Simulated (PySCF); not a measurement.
# CBr2Cl− (SMILES Cl[C-](Br)Br) at 6 levels

We compute a comparison of 6 runs (HF/STO-3G, HF/def2-SVP, r2SCAN/6-31G, B3LYP/6-31G*, CCSD/aug-cc-pVDZ) of CBr2Cl−. Input form: a Python script.

Program for the calculation: PySCF 2.14.0.

**1. The system as given**

CBr2Cl− has 4 atoms, charge -1, and is taken as a singlet. As SMILES, `Cl[C-](Br)Br`. Geometry: relaxed at GFN2-xTB.

Bond lengths: Cl1–C2 1.810 Å, C2–Br3 2.020 Å, C2–Br4 2.020 Å. Angles: Cl1–C2–Br3 106.4°, Cl1–C2–Br4 106.3°, Br3–C2–Br4 104.7°.

**2. Energy and gradient at HF/STO-3G (run 1)**

run.py

```python
# Cl[C-](Br)Br
from pyscf import gto, scf

mol = gto.M(
    atom='Cl 0.370460 0.865460 1.451920; C -0.442500 -0.240440 0.272630; Br 0.979160 -1.513840 -0.388470; Br -0.907120 0.888820 -1.336080',
    charge=-1,
    basis='sto-3g',
    verbose=4,
    max_memory=1860,
)

mf = scf.RHF(mol)
mf.conv_tol = 1e-10
mf.kernel()
if not mf.converged:
    mf = mf.newton().run(mf.mo_coeff, mf.mo_occ)

e_final = mf.e_tot
print('Final energy', e_final)
grad = mf.nuc_grad_method().kernel()
dip = mf.dip_moment()
pop, q = mf.mulliken_pop()
```

Launch:

```bash
$ OMP_NUM_THREADS=1 python run.py
```

The log of the run:

```text
PySCF version 2.14.0

[INPUT] num. atoms = 4
[INPUT] num. electrons = 94
[INPUT] charge = -1
[INPUT] spin (= nelec alpha-beta = 2S) = 0
[INPUT] symmetry False subgroup None
[INPUT] Mole.unit = angstrom
[INPUT] Symbol           X                Y                Z      unit          X                Y                Z       unit  Magmom
[INPUT]  1 Cl     0.370460000000   0.865460000000   1.451920000000 AA    0.700067940106   1.635482371766   2.743731154779 Bohr   0.0
[INPUT]  2 C     -0.442500000000  -0.240440000000   0.272630000000 AA   -0.836203810120  -0.454365749390   0.515196033340 Bohr   0.0
[INPUT]  3 Br     0.979160000000  -1.513840000000  -0.388470000000 AA    1.850344232129  -2.860742996412  -0.734101907610 Bohr   0.0
[INPUT]  4 Br    -0.907120000000   0.888820000000  -1.336080000000 AA   -1.714208362115   1.679626374036  -2.524825280509 Bohr   0.0

nuclear repulsion = 547.814553172826
number of shells = 24
number of NR pGTOs = 150
number of NR cGTOs = 50
basis = sto-3g
ecp = {}

[... 39 lines left out ...]
converged SCF energy = -5581.17960927523
Final energy -5581.179609275235
[... 11 lines left out ...]
WARN: System has nonzero charge -1; the dipole moment is origin-dependent.
[... 2 lines left out ...]
Dipole moment(X, Y, Z, Debye):  0.32266,  0.15727, -0.24151
[... 16 lines left out ...]
pop of  2 Br 2s           1.99986
pop of  2 Br 3s           1.99959
pop of  2 Br 4s           1.95249
pop of  2 Br 2px          1.99991
pop of  2 Br 2py          1.99992
pop of  2 Br 2pz          1.99998
pop of  2 Br 3px          1.99520
pop of  2 Br 3py          1.99559
pop of  2 Br 3pz          1.99879
pop of  2 Br 4px          1.69842
pop of  2 Br 4py          1.71859
pop of  2 Br 4pz          1.92478
pop of  2 Br 3dxy         1.99956
pop of  2 Br 3dyz         1.99989
pop of  2 Br 3dz^2        1.99990
pop of  2 Br 3dxz         1.99987
pop of  2 Br 3dx2-y2      1.99997
pop of  3 Br 1s           2.00000
pop of  3 Br 2s           1.99986
pop of  3 Br 3s           1.99959
pop of  3 Br 4s           1.95248
pop of  3 Br 2px          1.99998
pop of  3 Br 2py          1.99994
pop of  3 Br 2pz          1.99988
pop of  3 Br 3px          1.99916
pop of  3 Br 3py          1.99684
pop of  3 Br 3pz          1.99359
pop of  3 Br 4px          1.94601
pop of  3 Br 4py          1.80103
pop of  3 Br 4pz          1.59469
pop of  3 Br 3dxy         1.99995
pop of  3 Br 3dyz         1.99957
pop of  3 Br 3dz^2        1.99982
pop of  3 Br 3dxz         1.99990
pop of  3 Br 3dx2-y2      1.99996
 ** Mulliken atomic charges  **
charge of    0Cl =     -0.34364
charge of    1C =     -0.09180
charge of    2Br =     -0.28232
charge of    3Br =     -0.28225
```

Wall time 3.3 s (1 thread of Intel Xeon at 2.70GHz, shared host); peak memory 0.12 GiB.

**3. Energy and forces at HF/def2-SVP (run 2)**

mol.xyz

```xyz
4
CBr2Cl
Cl     0.370460     0.865460     1.451920
C     -0.442500    -0.240440     0.272630
Br     0.979160    -1.513840    -0.388470
Br    -0.907120     0.888820    -1.336080
```

run.py

```python
import pyscf.grad
from pyscf import gto

mol = gto.Mole()
mol.atom = 'mol.xyz'
mol.basis = 'def2-svp'
mol.max_memory = 1860
mol.verbose = 4
mol.charge = -1
mol.build()

mf = mol.RHF()
mf.conv_tol = 1e-10
mf.kernel()
if not mf.converged:
    mf = mf.newton().run(mf.mo_coeff, mf.mo_occ)

e_final = mf.e_tot
print('Final energy', e_final)
grad = mf.Gradients().kernel()
dip = mf.dip_moment()
pop, q = mf.mulliken_pop()
```

Launch:

```bash
$ OMP_NUM_THREADS=1 python run.py
```

The log of the run:

```text
PySCF version 2.14.0

[INPUT] num. atoms = 4
[INPUT] num. electrons = 94
[INPUT] charge = -1
[INPUT] spin (= nelec alpha-beta = 2S) = 0
[INPUT] symmetry False subgroup None
[INPUT] Mole.unit = angstrom
[INPUT] Symbol           X                Y                Z      unit          X                Y                Z       unit  Magmom
[INPUT]  1 Cl     0.370460000000   0.865460000000   1.451920000000 AA    0.700067940106   1.635482371766   2.743731154779 Bohr   0.0
[INPUT]  2 C     -0.442500000000  -0.240440000000   0.272630000000 AA   -0.836203810120  -0.454365749390   0.515196033340 Bohr   0.0
[INPUT]  3 Br     0.979160000000  -1.513840000000  -0.388470000000 AA    1.850344232129  -2.860742996412  -0.734101907610 Bohr   0.0
[INPUT]  4 Br    -0.907120000000   0.888820000000  -1.336080000000 AA   -1.714208362115   1.679626374036  -2.524825280509 Bohr   0.0

nuclear repulsion = 547.814553172826
number of shells = 38
number of NR pGTOs = 208
number of NR cGTOs = 96
basis = def2-svp
ecp = {}

[... 45 lines left out ...]
converged SCF energy = -5641.34616849757
Final energy -5641.346168497573
[... 11 lines left out ...]
WARN: System has nonzero charge -1; the dipole moment is origin-dependent.
[... 2 lines left out ...]
Dipole moment(X, Y, Z, Debye):  0.69315,  0.70719,  0.40968
[... 62 lines left out ...]
pop of  2 Br 5dz^2        0.01212
pop of  2 Br 5dxz         0.01581
pop of  2 Br 5dx2-y2      0.01659
pop of  3 Br 1s           1.99994
pop of  3 Br 2s           1.99981
pop of  3 Br 3s           1.99599
pop of  3 Br 4s           1.32507
pop of  3 Br 5s           0.63969
pop of  3 Br 2px          1.99908
pop of  3 Br 2py          1.99903
pop of  3 Br 2pz          1.99896
pop of  3 Br 3px          1.99615
pop of  3 Br 3py          1.99565
pop of  3 Br 3pz          1.99496
pop of  3 Br 4px          0.81221
pop of  3 Br 4py          0.76695
pop of  3 Br 4pz          0.70306
pop of  3 Br 5px          1.12574
pop of  3 Br 5py          1.02664
pop of  3 Br 5pz          0.87768
pop of  3 Br 3dxy         1.64612
pop of  3 Br 3dyz         1.64572
pop of  3 Br 3dz^2        1.64538
pop of  3 Br 3dxz         1.64577
pop of  3 Br 3dx2-y2      1.64608
pop of  3 Br 4dxy         0.34554
pop of  3 Br 4dyz         0.34662
pop of  3 Br 4dz^2        0.34652
pop of  3 Br 4dxz         0.34608
pop of  3 Br 4dx2-y2      0.34553
pop of  3 Br 5dxy         0.01238
pop of  3 Br 5dyz         0.02540
pop of  3 Br 5dz^2        0.01671
pop of  3 Br 5dxz         0.01496
pop of  3 Br 5dx2-y2      0.01178
 ** Mulliken atomic charges  **
charge of    0Cl =     -0.26947
charge of    1C =     -0.13604
charge of    2Br =     -0.29729
charge of    3Br =     -0.29720
```

Wall time 10 s (1 thread of Intel Xeon at 2.70GHz, shared host); peak memory 0.2 GiB.

**4. Energy and gradient at r2SCAN/6-31G (run 3)**

calc.py

```python
# Cl[C-](Br)Br
from pyscf import gto, dft

mol = gto.M(
    atom='''
Cl     0.700068     1.635482     2.743731
C     -0.836204    -0.454366     0.515196
Br     1.850344    -2.860743    -0.734102
Br    -1.714208     1.679626    -2.524825
''',
    max_memory=1860,
    unit='bohr',
    verbose=3,
    charge=-1,
    spin=0,
    basis='6-31g',
)

myscf = dft.RKS(mol)
myscf.xc = 'r2scan'
myscf.grids.level = 5
myscf.conv_tol = 1e-10
myscf.kernel()
if not myscf.converged:
    myscf = myscf.newton().run(myscf.mo_coeff, myscf.mo_occ)

e_tot = myscf.e_tot
print('E = %.10f Eh' % e_tot)
grad = myscf.nuc_grad_method().kernel()
dip = myscf.dip_moment()
pop, q = myscf.mulliken_pop()
```

Launch:

```bash
$ OMP_NUM_THREADS=1 python calc.py
```

The log of the run:

```text
converged SCF energy = -5645.70466014318
E = -5645.7046601432 Eh
--------------- RKS gradients ---------------
         x                y                z
0 Cl    -0.0296995790    -0.0396493061    -0.0416293969
1 C     0.0513602000     0.0375205975    -0.0070602919
2 Br    -0.0326380578     0.0289603727     0.0133018742
3 Br     0.0111585611    -0.0266758735     0.0354028490
----------------------------------------------

WARN: System has nonzero charge -1; the dipole moment is origin-dependent.
Location of origin: [0. 0. 0.]

Dipole moment(X, Y, Z, Debye):  0.47862,  0.55833,  0.45915
 ** Mulliken pop  **
pop of  0 Cl 1s           1.99968
pop of  0 Cl 2s           1.99717
pop of  0 Cl 3s           1.39283
pop of  0 Cl 4s           0.55328
pop of  0 Cl 2px          1.99184
pop of  0 Cl 2py          1.99125
pop of  0 Cl 2pz          1.99071
pop of  0 Cl 3px          1.25389
pop of  0 Cl 3py          1.20106
pop of  0 Cl 3pz          1.14947
pop of  0 Cl 4px          0.59216
pop of  0 Cl 4py          0.51668
pop of  0 Cl 4pz          0.47950
pop of  1 C 1s            1.99863
pop of  1 C 2s            0.80095
pop of  1 C 3s            1.24387
pop of  1 C 2px           0.52963
pop of  1 C 2py           0.47836
pop of  1 C 2pz           0.45009
pop of  1 C 3px           0.44272
pop of  1 C 3py           0.33643
pop of  1 C 3pz           0.29612
pop of  2 Br 1s           1.99997
pop of  2 Br 2s           1.99950
pop of  2 Br 3s           1.99901
pop of  2 Br 4s           1.59195
pop of  2 Br 5s           0.36463
pop of  2 Br 2px          1.99973
pop of  2 Br 2py          1.99972
pop of  2 Br 2pz          1.99976
pop of  2 Br 3px          1.99478
pop of  2 Br 3py          1.99464
pop of  2 Br 3pz          1.99548
pop of  2 Br 4px          1.22115
pop of  2 Br 4py          1.20915
pop of  2 Br 4pz          1.33235
pop of  2 Br 5px          0.42952
pop of  2 Br 5py          0.45234
pop of  2 Br 5pz          0.57609
pop of  2 Br 3dxy         1.39337
pop of  2 Br 3dyz         1.39456
pop of  2 Br 3dz^2        1.39483
pop of  2 Br 3dxz         1.39466
pop of  2 Br 3dx2-y2      1.39423
pop of  2 Br 4dxy         0.60528
pop of  2 Br 4dyz         0.60501
pop of  2 Br 4dz^2        0.60479
pop of  2 Br 4dxz         0.60488
pop of  2 Br 4dx2-y2      0.60549
pop of  3 Br 1s           1.99997
pop of  3 Br 2s           1.99950
pop of  3 Br 3s           1.99901
pop of  3 Br 4s           1.59195
pop of  3 Br 5s           0.36461
pop of  3 Br 2px          1.99976
pop of  3 Br 2py          1.99974
pop of  3 Br 2pz          1.99972
pop of  3 Br 3px          1.99546
pop of  3 Br 3py          1.99507
pop of  3 Br 3pz          1.99438
pop of  3 Br 4px          1.32631
pop of  3 Br 4py          1.26873
pop of  3 Br 4pz          1.16768
pop of  3 Br 5px          0.59580
pop of  3 Br 5py          0.49567
pop of  3 Br 5pz          0.36629
pop of  3 Br 3dxy         1.39499
pop of  3 Br 3dyz         1.39347
pop of  3 Br 3dz^2        1.39378
pop of  3 Br 3dxz         1.39439
pop of  3 Br 3dx2-y2      1.39503
pop of  3 Br 4dxy         0.60475
pop of  3 Br 4dyz         0.60527
pop of  3 Br 4dz^2        0.60548
pop of  3 Br 4dxz         0.60520
pop of  3 Br 4dx2-y2      0.60475
 ** Mulliken atomic charges  **
charge of    0Cl =     -0.10953
charge of    1C =     -0.57681
charge of    2Br =     -0.15690
charge of    3Br =     -0.15676
```

It took 38 s on 1 thread of Intel Xeon at 2.70GHz, shared host; peak memory 0.75 GiB.

Runs 4 to 5 aren't shown in full; the table further down has their settings and results.

**5. A single-point energy at CCSD/aug-cc-pVDZ (run 6)**

run.py

```python
# Cl[C-](Br)Br
from pyscf import gto, scf, cc

molecule = gto.M(
    atom='''
Cl     0.700068     1.635482     2.743731
C     -0.836204    -0.454366     0.515196
Br     1.850344    -2.860743    -0.734102
Br    -1.714208     1.679626    -2.524825
''',
    charge=-1,
    max_memory=1860,
    basis='aug-cc-pvdz',
    verbose=3,
    spin=0,
    unit='bohr',
)

hf = scf.RHF(molecule)
hf.conv_tol = 1e-10
hf.kernel()
if not hf.converged:
    hf = hf.newton().run(hf.mo_coeff, hf.mo_occ)

mycc = cc.CCSD(hf, frozen=24)
mycc.kernel()
e_tot = mycc.e_tot
print(f'total energy: {e_tot:.8f} hartree')
hf.analyze()
```

Launch:

```bash
$ OMP_NUM_THREADS=1 python run.py
```

The log of the run:

```text
converged SCF energy = -5642.13126933816
[... 3 lines left out ...]
MO #1   energy= -489.887052058327  occ= 2
[... 10 lines left out ...]
MO #12  energy= -11.190684710741   occ= 2
[... 10 lines left out ...]
MO #23  energy= -7.27987968802091  occ= 2
[... 10 lines left out ...]
MO #34  energy= -3.01236975357262  occ= 2
[... 10 lines left out ...]
MO #45  energy= -0.229452486147296 occ= 2
[... 10 lines left out ...]
MO #56  energy= 0.278783406931778  occ= 0
[... 10 lines left out ...]
MO #67  energy= 0.547564919693594  occ= 0
[... 10 lines left out ...]
MO #78  energy= 0.777332358586967  occ= 0
[... 10 lines left out ...]
MO #89  energy= 1.07762660078661   occ= 0
[... 10 lines left out ...]
MO #100 energy= 1.40501918930992   occ= 0
[... 10 lines left out ...]
MO #111 energy= 1.606077716346     occ= 0
[... 10 lines left out ...]
MO #122 energy= 2.48318464634522   occ= 0
[... 6 lines left out ...]
WARN: System has nonzero charge -1; the dipole moment is origin-dependent.
Location of origin: [0. 0. 0.]

Dipole moment(X, Y, Z, Debye):  0.26870,  0.45367,  0.61114
```

Wall time 73 s (1 thread of Intel Xeon at 2.70GHz, shared host); peak memory 1.1 GiB.

**6. All runs side by side**

```tsv
run	level	integration grid	Cartesian functions	energy (Eh)	HOMO energy (eV)	LUMO energy (eV)	HOMO–LUMO gap (eV)	wall time
1	HF/STO-3G	–	no	-5581.179609	0.01	13.90	13.89	3.3 s
2	HF/def2-SVP	–	no	-5641.346168	-3.28	8.12	11.40	10 s
3	r2SCAN/6-31G	5	no	-5645.704660	0.33	2.87	2.54	38 s
4	B3LYP/6-31G* (spherical functions)	5	no	-5646.042619	-0.35	3.61	3.97	42 s
5	B3LYP/6-31G* (Cartesian functions)	5	yes	-5646.064416	-0.37	3.60	3.97	44 s
6	CCSD/aug-cc-pVDZ	–	no	-5642.744489	-3.81	5.09	8.90	73 s
```

**7. Summary of results**

| quantity | value |
| --- | --- |
| run 6: total energy | -5642.74449 Eh |
| run 6: HOMO energy (Hartree–Fock orbitals) | -3.81 eV |
| run 6: LUMO energy (Hartree–Fock orbitals) | 5.09 eV |
| run 6: HOMO–LUMO gap (to an unbound level, set by the basis) | 8.90 eV |
| run 6: correlation energy (24 core orbitals frozen) | -613.2 mEh |
| run 6: T1 diagnostic | 0.012 |

In words: Over runs 1, 2, 3, 4, 5 the HOMO–LUMO gap runs from 2.54 eV (r2SCAN/6-31G) to 13.89 eV (HF/STO-3G). The two ends differ in method and basis. The empty levels of an anion lie above zero and hang on the basis. Totals of different functionals can't be ranked against each other. In runs 1, 3 the HOMO lies above zero, so the outermost electron may be held by the basis alone. In run 1 the basis is minimal, so the values are rough. All runs together took 3.5 min, the longest 73 s.
